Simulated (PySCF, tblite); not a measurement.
# C₂H₁₃AlClPSi₂, an adsorbate on a surface model (P on Si): infrared bands, interaction energy, NMR shifts, core binding energies and electronic excitations, part 3 of 4

tblite 0.8.0 and PySCF 2.14.0. Atoms count from 0, parts from 1. Earlier steps stand in the parts before.

## (7) Excited states and response: wB97X-D/def2-SVP

Job settings and geometry (Å):

```
{"job": {"kind": "uv", "xc": "wB97X-D", "basis": "def2-SVP", "nstates": 6, "ntriplets": 2, "ip": false}, "charge": 0, "multiplicity": 1, "parts": [{"atoms": "0-9", "charge": 0, "multiplicity": 1}, {"atoms": "10-19", "charge": 0, "multiplicity": 1}]}
Si    -0.577468     1.628144     0.283235
P     -0.978856    -0.530659    -0.428486
Si     0.600651    -1.910407     0.278877
H     -0.452706     2.665114    -0.722995
H      0.867652     1.492423     0.619548
H     -1.068898     1.990517     1.598619
H     -0.420862    -0.365467    -1.706731
H      0.567045    -3.147813    -0.495318
H      1.956881    -1.385745     0.177880
H      0.365955    -2.262876     1.674591
C     -4.474906    -1.087024     0.590245
Al    -3.396035    -0.238901    -0.847021
C     -3.781469    -0.356227    -2.794303
Cl    -3.013571     1.913015    -0.303217
H     -5.508176    -0.717881     0.557423
H     -4.526170    -2.176957     0.480775
H     -4.094398    -0.883923     1.597804
H     -3.770764    -1.389703    -3.160153
H     -3.087523     0.213346    -3.422320
H     -4.787507     0.037585    -2.991336
```

With the program's defaults for keys left out, this is: TDDFT wB97X-D/def2-SVP, vertical, gas phase, core orbitals frozen in the response.

Standard output:

```text
coarse grid: 18352 points
cycle   1  E = -1706.1792390853  dE =  1.054e-01  |g| = 4.493e-01  |ddm| = 4.042e+00
cycle   2  E = -1706.2199192650  dE = -4.068e-02  |g| = 3.075e-01  |ddm| = 9.365e-01
cycle   3  E = -1706.2465082217  dE = -2.659e-02  |g| = 3.052e-02  |ddm| = 3.774e-01
cycle   4  E = -1706.2469190437  dE = -4.108e-04  |g| = 1.082e-02  |ddm| = 6.833e-02
cycle   5  E = -1706.2469608513  dE = -4.181e-05  |g| = 2.309e-03  |ddm| = 2.081e-02
cycle   6  E = -1706.2469633873  dE = -2.536e-06  |g| = 6.180e-04  |ddm| = 6.183e-03
final grid: 151672 points
cycle   7  E = -1706.4616510113  dE = -1.060e-04  |g| = 4.256e-03  |ddm| = 4.217e-02
cycle   8  E = -1706.4616556653  dE = -4.654e-06  |g| = 2.418e-03  |ddm| = 1.011e-02
cycle   9  E = -1706.4616573110  dE = -1.646e-06  |g| = 5.361e-04  |ddm| = 3.374e-03
cycle  10  E = -1706.4616574387  dE = -1.276e-07  |g| = 1.351e-04  |ddm| = 1.325e-03
cycle  11  E = -1706.4616574470  dE = -8.348e-09  |g| = 3.494e-05  |ddm| = 3.189e-04
cycle  12  E = -1706.4616574479  dE = -9.313e-10  |g| = 1.204e-05  |ddm| = 1.224e-04
converged SCF energy = -1706.4616574479

Static polarisability (au): isotropic 129.711, principal 109.764 129.475 149.896

Singlet excitations
state   eV       nm        f      main configurations
  1   6.0878    203.7   0.01681   H-1->L 0.55, H-1->L+1 0.26, H-2->L 0.12
  2   6.2396    198.7   0.01389   H-1->L+1 0.66, H-1->L 0.19
  3   6.4528    192.1   0.01449   H->L 0.67, H->L+1 0.26
  4   6.6250    187.1   0.00710   H->L+1 0.59, H->L 0.26
  5   6.7300    184.2   0.06493   H-2->L 0.53, H-2->L+1 0.17, H-1->L 0.15
  6   6.9105    179.4   0.09267   H-2->L+1 0.53, H-2->L 0.18, H-1->L+2 0.09

Triplet excitations (Tamm-Dancoff, eV): 5.6120 5.7231

== part 1 alone, relaxed ==
coarse grid: 9216 points
cycle   1  E = -924.1068296808  dE = -1.537e-01  |g| = 1.801e-01  |ddm| = 2.742e+00
cycle   2  E = -924.1181643874  dE = -1.133e-02  |g| = 7.484e-02  |ddm| = 3.569e-01
cycle   3  E = -924.1202036639  dE = -2.039e-03  |g| = 1.577e-02  |ddm| = 1.204e-01
cycle   4  E = -924.1203265346  dE = -1.229e-04  |g| = 3.512e-03  |ddm| = 3.920e-02
cycle   5  E = -924.1203325384  dE = -6.004e-06  |g| = 8.923e-04  |ddm| = 9.255e-03
final grid: 73384 points
cycle   6  E = -924.2350442336  dE = -4.258e-05  |g| = 2.224e-03  |ddm| = 2.168e-02
cycle   7  E = -924.2350460080  dE = -1.774e-06  |g| = 8.878e-04  |ddm| = 5.517e-03
cycle   8  E = -924.2350463144  dE = -3.064e-07  |g| = 2.985e-04  |ddm| = 1.880e-03
cycle   9  E = -924.2350463523  dE = -3.789e-08  |g| = 2.947e-05  |ddm| = 7.085e-04
cycle  10  E = -924.2350463531  dE = -7.769e-10  |g| = 8.691e-06  |ddm| = 1.319e-04
converged SCF energy = -924.2350463531

Static polarisability (au): isotropic 72.716, principal 60.027 67.546 90.574

Singlet excitations
state   eV       nm        f      main configurations
  1   6.2281    199.1   0.00872   H->L 0.96
  2   6.8496    181.0   0.03549   H->L+1 0.92
  3   7.1226    174.1   0.11523   H->L+2 0.86, H-1->L 0.09
  4   7.5704    163.8   0.03969   H->L+3 0.70, H->L+4 0.14
  5   7.6361    162.4   0.01116   H->L+4 0.81, H->L+3 0.12
  6   8.4659    146.5   0.19224   H-1->L 0.52, H-1->L+1 0.12

Triplet excitations (Tamm-Dancoff, eV): 5.7319 6.0333

== part 2 alone, relaxed ==
coarse grid: 9144 points
cycle   1  E = -782.0882914095  dE = -3.216e-02  |g| = 3.758e-01  |ddm| = 2.867e+00
cycle   2  E = -782.1157098504  dE = -2.742e-02  |g| = 2.475e-01  |ddm| = 7.253e-01
cycle   3  E = -782.1318773630  dE = -1.617e-02  |g| = 1.887e-02  |ddm| = 2.872e-01
cycle   4  E = -782.1320520701  dE = -1.747e-04  |g| = 8.331e-03  |ddm| = 4.770e-02
cycle   5  E = -782.1320733269  dE = -2.126e-05  |g| = 1.571e-03  |ddm| = 1.145e-02
cycle   6  E = -782.1320747551  dE = -1.428e-06  |g| = 3.113e-04  |ddm| = 4.485e-03
final grid: 78288 points
cycle   7  E = -782.2299928560  dE = -6.152e-05  |g| = 3.117e-03  |ddm| = 2.680e-02
cycle   8  E = -782.2299953215  dE = -2.465e-06  |g| = 1.646e-03  |ddm| = 6.501e-03
cycle   9  E = -782.2299960163  dE = -6.949e-07  |g| = 4.073e-04  |ddm| = 2.224e-03
cycle  10  E = -782.2299960757  dE = -5.935e-08  |g| = 1.020e-04  |ddm| = 8.247e-04
cycle  11  E = -782.2299960792  dE = -3.520e-09  |g| = 2.038e-05  |ddm| = 1.680e-04
cycle  12  E = -782.2299960795  dE = -2.651e-10  |g| = 7.431e-06  |ddm| = 6.480e-05
converged SCF energy = -782.2299960795

Static polarisability (au): isotropic 51.384, principal 40.813 56.569 56.771

Singlet excitations
state   eV       nm        f      main configurations
  1   5.8839    210.7   0.00009   H->L 0.99
  2   7.2497    171.0   0.00006   H-2->L 0.98
  3   7.2792    170.3   0.01723   H-3->L 0.99
  4   7.4297    166.9   0.30547   H->L+1 0.96
  5   7.5118    165.1   0.03211   H-1->L 0.94
  6   8.2620    150.1   0.01626   H-2->L+1 0.72, H->L+2 0.23

Triplet excitations (Tamm-Dancoff, eV): 5.6417 6.5430
```

Run time: 56 s. Hardware: 1 thread of Arm Neoverse V2, shared host; peak memory 1 GiB.

The orbitals next to the gap, with their largest atomic shares:

| orbital | eV | atoms |
| --- | --- | --- |
| HOMO−3 | -10.63 | Cl13 66 %, Al11 7 %, C10 6 % |
| HOMO−2 | -9.96 | P1 25 %, C12 18 %, Al11 14 % |
| HOMO−1 | -9.51 | Cl13 30 %, H4 25 %, Si0 20 % |
| HOMO | -9.33 | C10 31 %, C12 26 %, Al11 19 % |
| LUMO | 0.87 | P1 32 %, Si2 28 %, Al11 12 % |
| LUMO+1 | 0.97 | Si0 30 %, P1 23 %, Si2 20 % |
| LUMO+2 | 1.68 | P1 24 %, Si2 21 %, H6 20 % |

With each of the 6 states as a Gaussian band of 0.4 eV half-width at 1/e, the curve within the window shown has maxima at 182 nm (ε 6,600) L/(mol cm). Beyond the last state computed it falls off for lack of states. The curve at chosen wavelengths:

(nm, ε (L/mol/cm)): (172, 2811), (174, 3872), (176, 4919), (178, 5802), (180, 6398), (183, 6630), (185, 6372), (187, 5875), (189, 5244), (191, 4572), (193, 3932), (195, 3364), (197, 2879), (200, 2291), (202, 1969), (204, 1685), (206, 1428), (208, 1193), (210, 979), (212, 786), (214, 618), (217, 412), (219, 305), (221, 221), (223, 157), (225, 109)

Ground-state properties from the same run:

| property | computed |
| --- | --- |
| dipole moment (D) | 3.42 |
| polarisability (Å³) | 19.22 |
| HOMO–LUMO gap (eV) | 10.21 |
| −ε(HOMO) (eV) | 9.33 |

Against the parts alone, each relaxed by itself:

| part | S1 alone (eV) | f | α alone (Å³) |
| --- | --- | --- | --- |
| 1 | 6.23 | 0.009 | 10.78 |
| 2 | 5.88 | 0.000 | 7.61 |

## (8) Interaction energy: B3LYP-D3(BJ)/def2-SVP

Settings changed since step 7:

```diff
@@ -1,2 +1,2 @@
-{"job": {"kind": "uv", "xc": "wB97X-D", "basis": "def2-SVP", "nstates": 6, "ntriplets": 2, "ip": false}, "charge": 0, "multiplicity": 1, "parts": [{"atoms": "0-9", "charge": 0, "multiplicity": 1}, {"atoms": "10-19", "charge": 0, "multiplicity": 1}]}
+{"job": {"kind": "inter", "xc": "B3LYP", "basis": "def2-SVP", "disp": "d3bj"}, "charge": 0, "multiplicity": 1, "parts": [{"atoms": "0-9", "charge": 0, "multiplicity": 1}, {"atoms": "10-19", "charge": 0, "multiplicity": 1}]}
 Si    -0.577468     1.628144     0.283235
```

With the program's defaults for keys left out, this is: B3LYP-D3(BJ)/def2-SVP interaction energy, counterpoise and uncorrected, gas phase.

Standard output:

```text
part 1, own basis, geometry of the cluster
coarse grid: 9216 points
cycle   1  E = -924.1713289658  dE = -1.716e-01  |g| = 1.750e-01  |ddm| = 2.772e+00
cycle   2  E = -924.1772201835  dE = -5.891e-03  |g| = 1.189e-01  |ddm| = 4.750e-01
cycle   3  E = -924.1821719449  dE = -4.952e-03  |g| = 2.898e-02  |ddm| = 2.444e-01
cycle   4  E = -924.1824840771  dE = -3.121e-04  |g| = 6.819e-03  |ddm| = 5.705e-02
cycle   5  E = -924.1825038360  dE = -1.976e-05  |g| = 1.053e-03  |ddm| = 1.382e-02
cycle   6  E = -924.1825042771  dE = -4.412e-07  |g| = 3.023e-04  |ddm| = 2.401e-03
final grid: 73384 points
cycle   7  E = -924.2918103864  dE = -2.922e-06  |g| = 6.880e-04  |ddm| = 7.329e-03
cycle   8  E = -924.2918104558  dE = -6.942e-08  |g| = 6.112e-04  |ddm| = 2.873e-03
cycle   9  E = -924.2918106035  dE = -1.477e-07  |g| = 8.194e-05  |ddm| = 1.298e-03
cycle  10  E = -924.2918106058  dE = -2.312e-09  |g| = 2.346e-05  |ddm| = 1.654e-04
cycle  11  E = -924.2918106061  dE = -2.055e-10  |g| = 2.798e-06  |ddm| = 4.381e-05
converged SCF energy = -924.2918106061

part 2, own basis, geometry of the cluster
coarse grid: 9144 points
cycle   1  E = -782.0910461353  dE = -8.685e-02  |g| = 5.664e-01  |ddm| = 2.954e+00
cycle   2  E = -782.0371013567  dE =  5.394e-02  |g| = 7.081e-01  |ddm| = 1.480e+00
cycle   3  E = -782.1866156396  dE = -1.495e-01  |g| = 2.145e-02  |ddm| = 8.409e-01
cycle   4  E = -782.1867557193  dE = -1.401e-04  |g| = 9.465e-03  |ddm| = 3.980e-02
cycle   5  E = -782.1867831424  dE = -2.742e-05  |g| = 8.087e-04  |ddm| = 1.304e-02
cycle   6  E = -782.1867832803  dE = -1.379e-07  |g| = 4.825e-04  |ddm| = 1.733e-03
final grid: 78288 points
cycle   7  E = -782.2814843600  dE = -1.270e-05  |g| = 4.307e-03  |ddm| = 1.200e-02
cycle   8  E = -782.2814802727  dE =  4.087e-06  |g| = 5.742e-03  |ddm| = 9.545e-03
cycle   9  E = -782.2814894096  dE = -9.137e-06  |g| = 1.417e-04  |ddm| = 5.639e-03
cycle  10  E = -782.2814894148  dE = -5.263e-09  |g| = 7.109e-05  |ddm| = 2.880e-04
cycle  11  E = -782.2814894163  dE = -1.453e-09  |g| = 1.688e-05  |ddm| = 1.101e-04
cycle  12  E = -782.2814894164  dE = -8.686e-11  |g| = 3.811e-06  |ddm| = 2.359e-05
converged SCF energy = -782.2814894164

part 1, own basis, relaxed alone
coarse grid: 9216 points
cycle   1  E = -924.1897678274  dE = -1.179e-01  |g| = 1.559e-01  |ddm| = 2.781e+00
cycle   2  E = -924.1944180220  dE = -4.650e-03  |g| = 1.000e-01  |ddm| = 3.994e-01
cycle   3  E = -924.1976871766  dE = -3.269e-03  |g| = 2.844e-02  |ddm| = 2.047e-01
cycle   4  E = -924.1980051742  dE = -3.180e-04  |g| = 4.981e-03  |ddm| = 5.366e-02
cycle   5  E = -924.1980161175  dE = -1.094e-05  |g| = 1.332e-03  |ddm| = 1.154e-02
cycle   6  E = -924.1980167963  dE = -6.788e-07  |g| = 2.232e-04  |ddm| = 2.840e-03
final grid: 73384 points
cycle   7  E = -924.3071978881  dE = -2.992e-06  |g| = 6.969e-04  |ddm| = 7.279e-03
cycle   8  E = -924.3071979821  dE = -9.399e-08  |g| = 5.767e-04  |ddm| = 2.598e-03
cycle   9  E = -924.3071981099  dE = -1.278e-07  |g| = 7.734e-05  |ddm| = 1.145e-03
cycle  10  E = -924.3071981119  dE = -1.995e-09  |g| = 2.200e-05  |ddm| = 1.519e-04
cycle  11  E = -924.3071981121  dE = -1.712e-10  |g| = 4.584e-06  |ddm| = 4.165e-05
converged SCF energy = -924.3071981121

part 2, own basis, relaxed alone
coarse grid: 9144 points
cycle   1  E = -782.1198555613  dE = -3.664e-02  |g| = 5.495e-01  |ddm| = 2.970e+00
cycle   2  E = -782.0877225910  dE =  3.213e-02  |g| = 6.413e-01  |ddm| = 1.297e+00
cycle   3  E = -782.2044531885  dE = -1.167e-01  |g| = 2.747e-02  |ddm| = 6.978e-01
cycle   4  E = -782.2046112217  dE = -1.580e-04  |g| = 1.487e-02  |ddm| = 5.455e-02
cycle   5  E = -782.2046697673  dE = -5.855e-05  |g| = 2.405e-03  |ddm| = 2.108e-02
cycle   6  E = -782.2046714601  dE = -1.693e-06  |g| = 4.723e-04  |ddm| = 3.701e-03
final grid: 78288 points
cycle   7  E = -782.2984774034  dE = -1.293e-05  |g| = 4.226e-03  |ddm| = 1.220e-02
cycle   8  E = -782.2984741862  dE =  3.217e-06  |g| = 5.421e-03  |ddm| = 8.915e-03
cycle   9  E = -782.2984821924  dE = -8.006e-06  |g| = 1.179e-04  |ddm| = 5.196e-03
cycle  10  E = -782.2984821954  dE = -3.079e-09  |g| = 6.942e-05  |ddm| = 2.710e-04
cycle  11  E = -782.2984821969  dE = -1.426e-09  |g| = 9.565e-06  |ddm| = 1.051e-04
cycle  12  E = -782.2984821969  dE = -2.694e-11  |g| = 2.378e-06  |ddm| = 1.264e-05
converged SCF energy = -782.2984821969

cluster
final grid: 151672 points
cycle   1  E = -1706.5838459673  dE = -7.892e-02  |g| = 1.867e-01  |ddm| = 1.353e+00
cycle   2  E = -1706.5820378874  dE =  1.808e-03  |g| = 2.036e-01  |ddm| = 5.743e-01
cycle   3  E = -1706.5968992897  dE = -1.486e-02  |g| = 1.767e-02  |ddm| = 3.105e-01
cycle   4  E = -1706.5969990866  dE = -9.980e-05  |g| = 5.778e-03  |ddm| = 3.439e-02
cycle   5  E = -1706.5970106977  dE = -1.161e-05  |g| = 1.469e-03  |ddm| = 1.108e-02
cycle   6  E = -1706.5970114377  dE = -7.401e-07  |g| = 3.796e-04  |ddm| = 2.459e-03
cycle   7  E = -1706.5970114820  dE = -4.426e-08  |g| = 8.344e-05  |ddm| = 5.673e-04
cycle   8  E = -1706.5970114839  dE = -1.919e-09  |g| = 3.261e-05  |ddm| = 1.433e-04
cycle   9  E = -1706.5970114843  dE = -3.301e-10  |g| = 6.118e-06  |ddm| = 5.026e-05
converged SCF energy = -1706.5970114843

part 1 in the basis of the cluster
final grid: 151672 points
cycle   1  E = -924.2949301687  dE = -3.126e-03  |g| = 6.476e-03  |ddm| = 3.527e-01
cycle   2  E = -924.2949514736  dE = -2.130e-05  |g| = 4.205e-03  |ddm| = 3.184e-02
cycle   3  E = -924.2949577188  dE = -6.245e-06  |g| = 1.466e-03  |ddm| = 9.998e-03
cycle   4  E = -924.2949585631  dE = -8.443e-07  |g| = 2.517e-04  |ddm| = 3.208e-03
cycle   5  E = -924.2949585874  dE = -2.430e-08  |g| = 5.841e-05  |ddm| = 4.596e-04
cycle   6  E = -924.2949585888  dE = -1.376e-09  |g| = 1.145e-05  |ddm| = 1.231e-04
cycle   7  E = -924.2949585888  dE = -5.139e-11  |g| = 3.533e-06  |ddm| = 2.353e-05
converged SCF energy = -924.2949585888

part 2 in the basis of the cluster
final grid: 151672 points
cycle   1  E = -782.2866606086  dE = -5.176e-03  |g| = 1.430e-02  |ddm| = 3.765e-01
cycle   2  E = -782.2866822106  dE = -2.160e-05  |g| = 1.382e-02  |ddm| = 4.391e-02
cycle   3  E = -782.2867370528  dE = -5.484e-05  |g| = 1.900e-03  |ddm| = 2.187e-02
cycle   4  E = -782.2867380682  dE = -1.015e-06  |g| = 8.013e-04  |ddm| = 3.735e-03
cycle   5  E = -782.2867382560  dE = -1.878e-07  |g| = 1.553e-04  |ddm| = 1.061e-03
cycle   6  E = -782.2867382625  dE = -6.412e-09  |g| = 3.469e-05  |ddm| = 1.951e-04
cycle   7  E = -782.2867382628  dE = -3.520e-10  |g| = 3.777e-06  |ddm| = 3.947e-05
converged SCF energy = -782.2867382628

Interaction energy (kcal/mol)
  counterpoise      -18.546
  uncorrected       -23.822
  dispersion part    -8.936
  deformation        20.376
  binding             1.830

Decomposition of the uncorrected value (kcal/mol)
  electrostatic     -71.695
  Pauli             114.592
  orbital           -57.783
  dispersion         -8.936

Charge of each part in the cluster: 0.050 -0.050
```

It took 48 s on 1 thread of Arm Neoverse V2, shared host; peak memory 0.63 GiB.

Counterpoise interaction energy: -18.55 kcal/mol.

[end of part 3 of 4]
